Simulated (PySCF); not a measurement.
# C5H10Si: electronic excitations at several levels of theory

Aim: compute the electronic excitations of C5H10Si (`C=C[SiH2]C(=C)C`) at several levels, and see how far they spread and what each costs.

Computed with PySCF 2.14.0, with density-fitted response routines of our own, on a single molecule in the gas phase. Atoms are numbered from 0 throughout.

### Step 1. The molecule as given

16 atoms, charge 0, multiplicity 1; geometry from: GFN2-xTB.

Bonds of the start (Å): C0–C1 1.32, C1–Si2 1.89, Si2–C3 1.89, C3–C4 1.33, C3–C5 1.50, C0–H6 1.08, C0–H7 1.08, C1–H8 1.08, Si2–H9 1.47, Si2–H10 1.47, C4–H11 1.08, C4–H12 1.08, C5–H13 1.09, C5–H14 1.09, C5–H15 1.09.

### Step 2. Optimising the geometry at PBE0-D3(BJ)/def2-SVP

The job: settings as JSON, then the geometry in Å.

```
{"job": {"xc": "PBE0", "basis": "def2-SVP", "d3": "d3bj", "grid": 1, "kind": "geom"}, "charge": 0, "multiplicity": 1}
C     -2.675627     0.917792     0.086738
C     -1.695965     0.442521    -0.665606
Si    -0.596726    -1.021414    -0.209739
C      1.181630    -0.392634    -0.044114
C      2.176143    -0.835442    -0.800720
C      1.414241     0.652122     1.005893
H     -3.283155     1.761539    -0.206405
H     -2.919133     0.478141     1.040662
H     -1.500426     0.929677    -1.614900
H     -0.667427    -2.042222    -1.261488
H     -1.039724    -1.574723     1.077531
H      3.186467    -0.464659    -0.699893
H      2.026954    -1.590562    -1.554172
H      2.448617     0.991579     1.008721
H      0.761603     1.508075     0.836445
H      1.174930     0.249154     1.989635
```

The log of the run:

```text
step   0  E = -485.40512546  max force = 0.017184
step   1  E = -485.40806489  max force = 0.002364
step   2  E = -485.40809090  max force = 0.001079
step   3  E = -485.40814575  max force = 0.000258
step   4  E = -485.40814753  max force = 0.000270
optimisation converged
```

It took 36 s on 1 thread, shared host.

Along the way:

| step | energy from step 0 (eV) | largest force component (eV/Å) |
| --- | --- | --- |
| 0 | 0.0000 | 0.8836 |
| 1 | -0.0800 | 0.1216 |
| 2 | -0.0807 | 0.0555 |
| 3 | -0.0822 | 0.0133 |
| 4 | -0.0822 | 0.0139 |

Close pairs (by a distance rule), those that changed most:

| bond | before (Å) | after (Å) | change (Å) |
| --- | --- | --- | --- |
| Si2–H10 | 1.470 | 1.499 | +0.029 |
| Si2–H9 | 1.467 | 1.496 | +0.029 |
| C0–H7 | 1.078 | 1.096 | +0.018 |
| C4–H12 | 1.077 | 1.095 | +0.018 |
| C4–H11 | 1.081 | 1.098 | +0.017 |
| C0–H6 | 1.080 | 1.096 | +0.016 |
| C3–C4 | 1.326 | 1.341 | +0.015 |
| C0–C1 | 1.323 | 1.338 | +0.015 |

The next job starts from the end point, and lists it.

| at the end point | value |
| --- | --- |
| point group (found at 0.08 Å tolerance) | C1 |
| rotational constants (GHz, main isotopes) | 5.004, 1.639, 1.396 |
| dipole moment (D) | 0.85 |

### Step 3. Excited states and response: CAM-B3LYP/def2-SVPD

The job: settings as JSON, then the geometry in Å.

```
{"job": {"kind": "uv", "xc": "CAM-B3LYP", "basis": "def2-SVPD", "ip": true}, "charge": 0, "multiplicity": 1}
C     -2.689925     0.911229     0.104186
C     -1.698081     0.470380    -0.678796
Si    -0.554226    -0.936760    -0.211295
C      1.206464    -0.307803     0.007940
C      2.187867    -0.785529    -0.770521
C      1.449028     0.739612     1.056449
H     -3.330563     1.752087    -0.185691
H     -2.910395     0.447685     1.072914
H     -1.530999     0.980688    -1.637415
H     -0.550197    -1.995541    -1.268089
H     -1.063895    -1.512787     1.075266
H      3.221592    -0.429090    -0.674027
H      2.005028    -1.550246    -1.532116
H      2.497873     1.074631     1.068621
H      0.805781     1.620529     0.893714
H      1.199999     0.357549     2.061047
```

Level: TDDFT CAM-B3LYP/def2-SVPD, vertical, gas phase, core orbitals frozen in the response.

The log of the run:

```text
coarse grid: 13256 points
cycle   1  E = -485.5474144219  dE =  3.686e-01  |g| = 3.097e-01  |ddm| = 5.702e+00
cycle   2  E = -485.5623719419  dE = -1.496e-02  |g| = 2.314e-01  |ddm| = 9.458e-01
cycle   3  E = -485.5766598799  dE = -1.429e-02  |g| = 3.826e-02  |ddm| = 4.252e-01
cycle   4  E = -485.5769370570  dE = -2.772e-04  |g| = 2.598e-02  |ddm| = 9.565e-02
cycle   5  E = -485.5771099563  dE = -1.729e-04  |g| = 2.707e-03  |ddm| = 4.138e-02
cycle   6  E = -485.5771121178  dE = -2.162e-06  |g| = 6.113e-04  |ddm| = 7.170e-03
final grid: 121688 points
cycle   7  E = -485.6561000611  dE = -2.459e-05  |g| = 2.812e-03  |ddm| = 7.524e-02
cycle   8  E = -485.6561008165  dE = -7.554e-07  |g| = 2.386e-03  |ddm| = 1.176e-02
cycle   9  E = -485.6561023427  dE = -1.526e-06  |g| = 1.411e-04  |ddm| = 3.619e-03
cycle  10  E = -485.6561023462  dE = -3.477e-09  |g| = 1.207e-04  |ddm| = 5.307e-04
cycle  11  E = -485.6561023499  dE = -3.664e-09  |g| = 2.276e-05  |ddm| = 1.881e-04
cycle  12  E = -485.6561023500  dE = -1.580e-10  |g| = 4.522e-06  |ddm| = 5.623e-05
converged SCF energy = -485.6561023500

Static polarisability (au): isotropic 89.838, principal 72.354 80.972 116.187

Singlet excitations
state   eV       nm        f      main configurations
  1   6.4135    193.3   0.08767   H->L 0.44, H-2->L 0.27
  2   6.6539    186.3   0.00413   H-1->L 0.35, H-2->L+1 0.19, H->L 0.15
  3   6.9749    177.8   0.51874   H->L+1 0.27, H->L 0.26, H-2->L 0.18
  4   7.1693    172.9   0.10632   H->L+2 0.36, H->L+1 0.26
  5   7.2286    171.5   0.11657   H-1->L 0.40, H-1->L+1 0.27, H->L+1 0.15
  6   7.4396    166.7   0.03694   H->L+2 0.43, H->L+1 0.25
  7   7.5981    163.2   0.02286   H-1->L+2 0.39, H-1->L+3 0.32, H-1->L+1 0.09
  8   7.8467    158.0   0.00577   H-2->L 0.21, H-3->L 0.21, H-1->L+1 0.21
  9   7.9521    155.9   0.00384   H->L+3 0.44, H->L+8 0.10, H->L+4 0.09
 10   8.0937    153.2   0.02970   H-2->L+1 0.39, H-3->L 0.18

Triplet excitations (Tamm-Dancoff, eV): 4.1694 4.2130 6.0031 6.1575
Vertical ionisation energy (delta-SCF) = 9.5141 eV
```

It took 2.1 min on 1 thread, shared host.

Frontier orbitals and where they lie:

| orbital | eV | atoms |
| --- | --- | --- |
| HOMO−3 | -10.50 | C1 23 %, Si2 20 %, C0 10 % |
| HOMO−2 | -10.04 | C1 18 %, C3 18 %, Si2 18 % |
| HOMO−1 | -9.19 | C0 31 %, C1 31 %, Si2 9 % |
| HOMO | -8.80 | C4 36 %, C3 34 %, C5 8 % |
| LUMO | 0.54 | C0 26 %, C1 24 %, C4 10 % |
| LUMO+1 | 1.13 | C4 23 %, C3 21 %, Si2 11 % |
| LUMO+2 | 1.35 | Si2 18 %, C5 14 %, C4 12 % |

With each of the 10 states as a Gaussian band of 0.4 eV half-width at 1/e, the curve within the window shown has maxima at 176 nm (ε 29,000) L/(mol cm). Beyond the last state computed it falls off for lack of states. The curve at chosen wavelengths:

| nm | ε (L/mol/cm) |
| --- | --- |
| 148 | 791 |
| 151 | 1393 |
| 153 | 1784 |
| 156 | 2419 |
| 158 | 3087 |
| 161 | 5026 |
| 164 | 8729 |
| 166 | 12300 |
| 169 | 18768 |
| 171 | 23069 |
| 174 | 27848 |
| 177 | 29104 |
| 179 | 27793 |
| 182 | 23458 |
| 184 | 19811 |
| 187 | 14502 |
| 190 | 10263 |
| 192 | 8144 |
| 195 | 5823 |
| 197 | 4676 |
| 200 | 3329 |
| 203 | 2287 |
| 205 | 1730 |
| 208 | 1080 |
| 210 | 762 |
| 213 | 427 |

Ground-state properties from the same run:

| property | computed |
| --- | --- |
| dipole moment (D) | 0.81 |
| polarisability (Å³) | 13.31 |
| HOMO–LUMO gap (eV) | 9.34 |
| −ε(HOMO) (eV) | 8.80 |

### Step 4. TDDFT and polarisability: wB97X-D/def2-SVPD

Same as in step 3 but for these lines:

```diff
@@ -1,2 +1,2 @@
-{"job": {"kind": "uv", "xc": "CAM-B3LYP", "basis": "def2-SVPD", "ip": true}, "charge": 0, "multiplicity": 1}
+{"job": {"kind": "uv", "xc": "wB97X-D", "basis": "def2-SVPD", "ip": true}, "charge": 0, "multiplicity": 1}
 C     -2.689925     0.911229     0.104186
```

Level: TDDFT wB97X-D/def2-SVPD, vertical, gas phase, core orbitals frozen in the response.

The log of the run:

```text
coarse grid: 13256 points
cycle   1  E = -485.6080240240  dE =  3.919e-01  |g| = 2.737e-01  |ddm| = 5.306e+00
cycle   2  E = -485.6250153183  dE = -1.699e-02  |g| = 1.664e-01  |ddm| = 8.659e-01
cycle   3  E = -485.6323394294  dE = -7.324e-03  |g| = 3.448e-02  |ddm| = 3.342e-01
cycle   4  E = -485.6326678659  dE = -3.284e-04  |g| = 1.792e-02  |ddm| = 1.031e-01
cycle   5  E = -485.6327525395  dE = -8.467e-05  |g| = 2.713e-03  |ddm| = 3.553e-02
cycle   6  E = -485.6327555004  dE = -2.961e-06  |g| = 6.586e-04  |ddm| = 1.042e-02
final grid: 121688 points
cycle   7  E = -485.7039995057  dE = -8.385e-05  |g| = 2.591e-03  |ddm| = 1.407e-01
cycle   8  E = -485.7040014824  dE = -1.977e-06  |g| = 1.157e-03  |ddm| = 1.723e-02
cycle   9  E = -485.7040017975  dE = -3.150e-07  |g| = 4.803e-04  |ddm| = 3.446e-03
cycle  10  E = -485.7040018640  dE = -6.653e-08  |g| = 1.291e-04  |ddm| = 1.248e-03
cycle  11  E = -485.7040018686  dE = -4.551e-09  |g| = 4.747e-05  |ddm| = 2.760e-04
cycle  12  E = -485.7040018694  dE = -8.419e-10  |g| = 1.156e-05  |ddm| = 1.351e-04
converged SCF energy = -485.7040018694

Static polarisability (au): isotropic 90.020, principal 72.602 81.266 116.193

Singlet excitations
state   eV       nm        f      main configurations
  1   6.4342    192.7   0.08774   H->L 0.41, H-2->L 0.28, H-1->L 0.09
  2   6.6643    186.0   0.00355   H-1->L 0.34, H-2->L+1 0.19, H->L 0.16
  3   6.9921    177.3   0.55315   H->L+1 0.30, H->L 0.26, H-2->L 0.17
  4   7.2427    171.2   0.16170   H-1->L 0.42, H-1->L+1 0.31
  5   7.2624    170.7   0.05656   H->L+1 0.46, H->L+2 0.16, H-2->L 0.10
  6   7.6290    162.5   0.02750   H->L+2 0.54, H->L+3 0.14, H->L+1 0.11
  7   7.7440    160.1   0.02229   H-1->L+2 0.26, H-1->L+3 0.26, H-1->L+1 0.14
  8   7.8915    157.1   0.00677   H-3->L 0.23, H-1->L+2 0.16, H-2->L 0.15
  9   8.0602    153.8   0.00516   H->L+3 0.32, H-2->L+1 0.15, H->L+4 0.11
 10   8.1311    152.5   0.03095   H-2->L+1 0.33, H-3->L 0.10, H->L+3 0.10

Triplet excitations (Tamm-Dancoff, eV): 4.2834 4.3388 6.0449 6.1900
Vertical ionisation energy (delta-SCF) = 9.4696 eV
```

Wall time 2 min (1 thread, shared host).

Key values: HOMO -9.33 eV, LUMO 1.20 eV; lowest singlet 6.43 eV.

### Step 5. TDDFT and polarisability: LC-wPBE/def2-SVPD

Same as in step 4 but for these lines:

```diff
@@ -1,2 +1,2 @@
-{"job": {"kind": "uv", "xc": "wB97X-D", "basis": "def2-SVPD", "ip": true}, "charge": 0, "multiplicity": 1}
+{"job": {"kind": "uv", "xc": "LC-wPBE", "basis": "def2-SVPD", "ip": true}, "charge": 0, "multiplicity": 1}
 C     -2.689925     0.911229     0.104186
```

With the program's defaults for keys left out, this is: TDDFT LC-wPBE/def2-SVPD, vertical, gas phase, core orbitals frozen in the response.

The log of the run:

```text
coarse grid: 13256 points
cycle   1  E = -485.4367481891  dE =  4.828e-01  |g| = 2.565e-01  |ddm| = 5.258e+00
cycle   2  E = -485.4602172007  dE = -2.347e-02  |g| = 1.001e-01  |ddm| = 7.661e-01
cycle   3  E = -485.4630188033  dE = -2.802e-03  |g| = 4.415e-02  |ddm| = 2.899e-01
cycle   4  E = -485.4635928808  dE = -5.741e-04  |g| = 1.217e-02  |ddm| = 1.113e-01
cycle   5  E = -485.4636323258  dE = -3.944e-05  |g| = 3.010e-03  |ddm| = 2.735e-02
cycle   6  E = -485.4636357603  dE = -3.435e-06  |g| = 6.494e-04  |ddm| = 9.734e-03
final grid: 121688 points
cycle   7  E = -485.5481954246  dE = -2.378e-05  |g| = 3.660e-03  |ddm| = 6.870e-02
cycle   8  E = -485.5481977564  dE = -2.332e-06  |g| = 2.346e-03  |ddm| = 1.304e-02
cycle   9  E = -485.5481992440  dE = -1.488e-06  |g| = 1.568e-04  |ddm| = 4.104e-03
cycle  10  E = -485.5481992591  dE = -1.510e-08  |g| = 7.801e-05  |ddm| = 1.081e-03
cycle  11  E = -485.5481992612  dE = -2.063e-09  |g| = 3.295e-05  |ddm| = 2.208e-04
cycle  12  E = -485.5481992616  dE = -4.095e-10  |g| = 6.177e-06  |ddm| = 9.305e-05
converged SCF energy = -485.5481992616

Static polarisability (au): isotropic 87.589, principal 70.701 78.764 113.304

Singlet excitations
state   eV       nm        f      main configurations
  1   6.6411    186.7   0.06744   H-2->L 0.35, H->L 0.22, H-1->L 0.11
  2   6.8789    180.2   0.00552   H-1->L 0.26, H-2->L+1 0.24, H-3->L 0.17
  3   7.1441    173.5   0.68084   H->L+1 0.34, H->L 0.26, H-2->L 0.10
  4   7.4164    167.2   0.13549   H-1->L 0.39, H-1->L+1 0.24, H->L+1 0.10
  5   7.8747    157.4   0.01569   H->L+2 0.49, H->L 0.15, H->L+3 0.12
  6   8.2444    150.4   0.02606   H-1->L+3 0.38, H-1->L+2 0.21, H-1->L+1 0.15
  7   8.3415    148.6   0.01963   H->L+1 0.33, H->L 0.16, H->L+2 0.14
  8   8.5268    145.4   0.00245   H-4->L 0.20, H-3->L 0.19, H-2->L 0.13
  9   8.6597    143.2   0.00238   H-5->L+1 0.18, H-5->L 0.15, H->L+8 0.12
 10   8.7017    142.5   0.00378   H-5->L+1 0.17, H-5->L 0.15, H->L+3 0.10

Triplet excitations (Tamm-Dancoff, eV): 4.0334 4.0647 6.0818 6.2504
Vertical ionisation energy (delta-SCF) = 9.5937 eV
```

Run time: 3.2 min. Hardware: 1 thread, shared host.

Key values: HOMO -10.18 eV, LUMO 1.68 eV; lowest singlet 6.64 eV.

[end of part 1 of 2]
